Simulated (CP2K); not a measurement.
**CaBr (SMILES [Ca][Br]): U-revPBE-D3(BJ)/TZV2P-MOLOPT-PBE-GTH (core potential)**

Aim: the energy change on altering one bond length of CaBr at U-revPBE-D3(BJ)/TZV2P-MOLOPT-PBE-GTH (core potential), from 2 runs. 

Program for the calculation: CP2K 2026.2.

1 further run of the same task is left out (it didn't finish).

## (1) The molecule

CaBr: 2 atoms, total charge 0, spin state doublet. SMILES: `[Ca][Br]`. Geometry: relaxed at PBE0-D4/def2-TZVP.

Bond lengths: Ca1–Br2 2.596 Å.

## (2) A single-point energy at U-revPBE-D3(BJ)/TZV2P-MOLOPT-PBE-GTH (core potential)

File qs.inp:

```
&GLOBAL
   PROJECT qs
   RUN_TYPE ENERGY
   PRINT_LEVEL MEDIUM
&END GLOBAL

&FORCE_EVAL
   METHOD Quickstep
   &DFT
      BASIS_SET_FILE_NAME BASIS_MOLOPT_UZH
      POTENTIAL_FILE_NAME POTENTIAL_UZH
      CHARGE 0
      MULTIPLICITY 2
      LSD T
      &QS
         METHOD GPW
         EPS_DEFAULT 1.0E-10
      &END QS
      &MGRID
         CUTOFF 400
         REL_CUTOFF 50
         NGRIDS 4
      &END MGRID
      &POISSON
         PERIODIC NONE
         POISSON_SOLVER MULTIPOLE
      &END POISSON
      &SCF
         SCF_GUESS ATOMIC
         EPS_SCF 1.0E-06
         MAX_SCF 30
         &OT ON
            MINIMIZER CG
            PRECONDITIONER FULL_ALL
         &END OT
         &OUTER_SCF
            EPS_SCF 1.0E-06
            MAX_SCF 10
         &END OUTER_SCF
      &END SCF
      &XC
         &XC_FUNCTIONAL
            &PBE
               PARAMETRIZATION REVPBE
            &END PBE
         &END XC_FUNCTIONAL
         &VDW_POTENTIAL
            POTENTIAL_TYPE PAIR_POTENTIAL
            &PAIR_POTENTIAL
               TYPE DFTD3(BJ)
               PARAMETER_FILE_NAME dftd3.dat
               REFERENCE_FUNCTIONAL revPBE
               R_CUTOFF 15
            &END PAIR_POTENTIAL
         &END VDW_POTENTIAL
      &END XC
      &PRINT
         &MOMENTS
            PERIODIC F
            REFERENCE COM
            MAX_MOMENT 1
         &END MOMENTS
         &MO_CUBES
            NLUMO 1
            NHOMO -1
            WRITE_CUBE F
         &END MO_CUBES
         &HIRSHFELD OFF
         &END HIRSHFELD
      &END PRINT
   &END DFT
   &SUBSYS
      &CELL
         ABC [angstrom] 9.4 9.4 12
         PERIODIC NONE
      &END CELL
      &COORD
         Ca     4.700000     4.700000     4.702215
         Br     4.700000     4.700000     7.297785
      &END COORD
      &KIND Ca
         BASIS_SET TZV2P-MOLOPT-PBE-GTH-q10
         POTENTIAL GTH-PBE-q10
      &END KIND
      &KIND Br
         BASIS_SET TZV2P-MOLOPT-PBE-GTH-q7
         POTENTIAL GTH-PBE-q7
      &END KIND
   &END SUBSYS
&END FORCE_EVAL
```

On the command line:

```sh
OMP_NUM_THREADS=1 cp2k.psmp -i qs.inp > qs.out 2>&1
```

The program printed, cut to the lines that bear on the results:

```text
CP2K| version string:                                       CP2K version 2026.2
[...]
 GLOBAL| Method name                                                        CP2K
[...]
 GLOBAL| Run type                                                         ENERGY
[...]
 DFT| Spin unrestricted (spin-polarized) Kohn-Sham calculation               UKS
 DFT| Multiplicity                                                             2
[...]
 DFT| Charge                                                                   0
[...]
 FUNCTIONAL| PBE:
[...]
 QS| Method:                                                                 GPW
[...]
 QS| Density cutoff [a.u.]:                                                200.0
[...]
 QS| Relative density cutoff [a.u.]:                                        25.0
[...]
                             - Atoms:                                          2
[...]
                             - Spherical basis functions:                     52
[...]
 Number of electrons:                                                          9
[...]
     1 OT CG       0.15E+00    2.1     0.10615880       -49.5589240995 -4.96E+01
[...]
    22 OT CG       0.15E+00    2.2     0.00000081       -50.2251024441 -1.27E-10
  *** SCF run converged in    22 steps ***
[...]
  Overlap energy of the core charge distribution:               0.00000000000003
  Self energy of the core charge distribution:               -105.03992344996179
  Core Hamiltonian energy:                                     24.14287721695435
  Hartree energy:                                              38.42015121753335
  Exchange-correlation energy:                                 -7.74446441746922
  Dispersion energy:                                           -0.00374301117073
  Total energy:                                               -50.22510244411401
[...]
                     Mulliken Population Analysis
 #  Atom  Element  Kind  Atomic population (alpha,beta) Net charge  Spin moment
       1     Ca       1         5.221211     4.225398     0.553391     0.995812
       2     Br       2         3.778789     3.774602    -0.553391     0.004188
 # Total charge and spin        9.000000     8.000000    -0.000000     1.000000
[...]
  Dipole moment [Debye]
    X= -0.1388874E-05 Y=  0.7271955E-07 Z= -0.4158807E+01  Total=      4.1588068
[...]
 HOMO - LUMO gap [eV] :    3.355643
 ENERGY| Total FORCE_EVAL ( QS ) energy [hartree]            -50.225102444114007
[...]
```

Run time: 80 s. Hardware: 1 thread of Arm Neoverse V2, shared host; peak memory 1.1 GiB.

## (3) The distorted shape, same level

File run.inp:

```
&FORCE_EVAL
    METHOD QS
    &DFT
        BASIS_SET_FILE_NAME BASIS_MOLOPT_UZH
        POTENTIAL_FILE_NAME POTENTIAL_UZH
        CHARGE 0
        MULTIPLICITY 2
        UKS T
        &QS
            METHOD GPW
            EPS_DEFAULT 1.0E-10
        &END QS
        &MGRID
            CUTOFF 400
            REL_CUTOFF 50
            NGRIDS 4
        &END MGRID
        &POISSON
            PERIODIC NONE
            POISSON_SOLVER MULTIPOLE
        &END POISSON
        &SCF
            SCF_GUESS ATOMIC
            EPS_SCF 1.0E-06
            MAX_SCF 40
            &OT ON
                MINIMIZER CG
                PRECONDITIONER FULL_SINGLE_INVERSE
                LINESEARCH 3PNT
            &END OT
            &OUTER_SCF
                EPS_SCF 1.0E-06
                MAX_SCF 10
            &END OUTER_SCF
        &END SCF
        &XC
            &XC_FUNCTIONAL
                &PBE
                    PARAMETRIZATION REVPBE
                &END PBE
            &END XC_FUNCTIONAL
            &VDW_POTENTIAL
                POTENTIAL_TYPE PAIR_POTENTIAL
                &PAIR_POTENTIAL
                    TYPE DFTD3(BJ)
                    PARAMETER_FILE_NAME dftd3.dat
                    REFERENCE_FUNCTIONAL revPBE
                    R_CUTOFF 15
                &END PAIR_POTENTIAL
            &END VDW_POTENTIAL
        &END XC
        &PRINT
            &MOMENTS
                PERIODIC F
                REFERENCE COM
                MAX_MOMENT 1
            &END MOMENTS
            &MO_CUBES
                NLUMO 3
                NHOMO -1
                WRITE_CUBE F
            &END MO_CUBES
            &HIRSHFELD OFF
            &END HIRSHFELD
        &END PRINT
    &END DFT
    &SUBSYS
        &CELL
            ABC [angstrom] 9.4 9.4 15.1
            PERIODIC NONE
        &END CELL
        &COORD
            UNIT bohr
            Ca     0.0000000     0.0000000    -5.8508944
            Br     0.0000000     0.0000000     4.9400087
        &END COORD
        &TOPOLOGY
            &CENTER_COORDINATES
            &END CENTER_COORDINATES
        &END TOPOLOGY
        &KIND Ca
            BASIS_SET TZV2P-MOLOPT-PBE-GTH-q10
            POTENTIAL GTH-PBE-q10
        &END KIND
        &KIND Br
            BASIS_SET TZV2P-MOLOPT-PBE-GTH-q7
            POTENTIAL GTH-PBE-q7
        &END KIND
    &END SUBSYS
&END FORCE_EVAL

&GLOBAL
    PROJECT_NAME run
    RUN_TYPE ENERGY
    PRINT_LEVEL MEDIUM
&END GLOBAL
```

On the command line:

```sh
OMP_NUM_THREADS=1 cp2k.psmp -i run.inp -o run.out
```

The program printed, cut to the lines that bear on the results:

```text
CP2K| version string:                                       CP2K version 2026.2
[...]
 GLOBAL| Method name                                                        CP2K
[...]
 GLOBAL| Run type                                                         ENERGY
[...]
 DFT| Spin unrestricted (spin-polarized) Kohn-Sham calculation               UKS
 DFT| Multiplicity                                                             2
[...]
 DFT| Charge                                                                   0
[...]
 FUNCTIONAL| PBE:
[...]
 QS| Method:                                                                 GPW
[...]
 QS| Density cutoff [a.u.]:                                                200.0
[...]
 QS| Relative density cutoff [a.u.]:                                        25.0
[...]
                             - Atoms:                                          2
[...]
                             - Spherical basis functions:                     52
[...]
 Number of electrons:                                                          9
[...]
     1 OT CG       0.64E-01    2.7     0.10166705       -49.1451556372 -4.91E+01
[...]
     1 OT CG       0.64E-01    5.6     0.00000096       -50.1167711779 -5.71E-11
  *** SCF run converged in     1 steps ***
[...]
  Overlap energy of the core charge distribution:               0.00000000000000
  Self energy of the core charge distribution:               -105.03992344996179
  Core Hamiltonian energy:                                     23.91383423191507
  Hartree energy:                                              38.63098897061552
  Exchange-correlation energy:                                 -7.62089915413065
  Dispersion energy:                                           -0.00077177638119
  Total energy:                                               -50.11677117794305
[...]
                     Mulliken Population Analysis
 #  Atom  Element  Kind  Atomic population (alpha,beta) Net charge  Spin moment
       1     Ca       1         5.007311     4.533520     0.459170     0.473791
       2     Br       2         3.992689     3.466480    -0.459170     0.526209
 # Total charge and spin        9.000000     8.000000    -0.000000     1.000000
[...]
  Dipole moment [Debye]
    X= -0.1997042E-01 Y= -0.2461346E-01 Z= -0.1189530E+02  Total=     11.8953461
[...]
 HOMO - LUMO gap [eV] :    0.063714
 ENERGY| Total FORCE_EVAL ( QS ) energy [hartree]            -50.116771177943050
[...]
```

Run time: 17 min. Hardware: 1 thread of Arm Neoverse V2, shared host; peak memory 1.4 GiB.

## (4) Outcome

Level: U-revPBE-D3(BJ)/TZV2P-MOLOPT-PBE-GTH (core potential).

| quantity | value |
| --- | --- |
| first shape: total energy | -50.22510 Eh |
| first shape: dipole moment | 4.16 D |
| first shape: HOMO energy (highest over α and β) | -3.63 eV |
| first shape: LUMO energy (lowest over α and β) | -2.77 eV |
| first shape: dispersion energy | -9.83 kJ/mol |
| first shape: ⟨S²⟩ | 0.750 |
| distorted shape: total energy | -50.11677 Eh |
| distorted shape: dipole moment | 11.90 D |
| distorted shape: HOMO energy (highest over α and β) | -4.56 eV |
| distorted shape: LUMO energy (lowest over α and β) | -4.50 eV |
| distorted shape: dispersion energy | -2.03 kJ/mol |
| distorted shape: ⟨S²⟩ | 0.757 |
| energy change with the Ca1–Br2 bond stretched from 2.596 to 5.710 Å | 2.948 eV |

With the Ca1–Br2 bond stretched from 2.596 to 5.710 Å the energy rises by 2.95 eV (68 kcal/mol). The first shape isn't relaxed at this level, so the change isn't measured from a minimum.
